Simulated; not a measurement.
# HBr: the cost of one run

Computed with an electronic-structure code, driven from Python. Level of theory: DFT PBE, plane waves, PAW.

### 1 Starting point

It takes space group P1 (No. 1, triclinic). The conventional cell has a = 3.354 Å, b = 4.373 Å, c = 4.573 Å, α = 81.92°, β = 68.49°, γ = 67.45°. Around H (site symmetry 1) lie 2 Br at 1.64 to 1.72 Å. Around Br (site symmetry 1) lie 2 H at 1.64 to 1.72 Å.

The script holds or builds the structure itself.

### 2 The code

Input file push_hbr.py:

```python
'''Energy and force of HBr as one atom is pushed off its site.'''

import argparse

import dft as az
import numpy as np

parser = argparse.ArgumentParser(description='Energy and force of HBr as one atom is pushed off its site.')
parser.add_argument('--xc', required=True, help='exchange-correlation functional')
parser.add_argument('--cutoff', type=float, required=True, help='plane-wave cutoff (eV)')
parser.add_argument('--kmesh', type=int, nargs=3, default=[8, 6, 6], help='k-point sampling')
parser.add_argument('--filling', required=True, help='how the bands are filled')
args = parser.parse_args()

lattice = az.Lattice.of(
    [3.353776, 0.0, 0.0],
    [1.676888, 4.038815, 0.0],
    [1.676888, 0.0, 4.2544],
)
sites = [
    ('H', [0.983473, 0.001257, 0.003471]),
    ('Br', [0.492958, 0.997276, 0.011254]),
]
xtal = az.Crystal(lattice=lattice)
for symbol, position in sites:
    xtal = xtal.atom(symbol, position)

inverse = np.linalg.inv(np.array(xtal.lattice.vectors))
home = np.array(xtal.sites[0].position)
values = np.linspace(-0.05, 0.05, 5)
energies, pulls = [], []
for shift in values:
    moved = xtal.move(0, to=home + shift * inverse[0])
    setup = (
        moved.calculation()
        .functional(args.xc)
        .pseudopotentials('paw')
        .basis(args.cutoff)
        .kpoints(*args.kmesh)
        .occupations(args.filling)
        .forces()
    )
    summary = setup.run(threads=1).report
    energies.append(summary['free_energy_ev'])
    pulls.append(summary['forces_ev_ang'][0][0])

# the force is minus the slope of the free energy
print('shift (A)   dE (eV)   force along x (eV/A)')
for shift, e, f in zip(values, energies, pulls):
    print(f'{shift:8.3f} {e - energies[2]:10.5f} {f:12.4f}')
print(f'stiffness from energies {2 * np.polyfit(values, energies, 2)[0]:.3f}, from forces {-np.polyfit(values, pulls, 1)[0]:.3f} eV/A^2')
```

### 3 The calls as engine input

The package turns the script's settings into the engine's input (first run):

```yaml
crystal:
  lattice:
    - [3.353776, 0.0, 0.0]
    - [1.676888, 4.038815, 0.0]
    - [1.676888, 0.0, 4.2544]
  atoms:
    - { symbol: H, position: [0.9685644312703056, 0.001257, 0.003471] }
    - { symbol: Br, position: [0.492958, 0.997276, 0.011254] }
basis:
  ecutwfc: 450.0
kpoints:
  mp_grid:
    grid: [8, 6, 6]
hamiltonian:
  xc: pbe
  pseudopotentials:
    kind: paw
scf:
  occupations:
    method: fixed
output:
  forces: true
```

### 4 Running it

On the command line:

```console
$ python push_hbr.py --xc pbe --cutoff 450.0 --filling Fixed
```

What time and memory should one allow on 1 thread of Intel Xeon Platinum 8488C (Sapphire Rapids), shared host?

About 18 s, with a peak of 0.48 GiB.
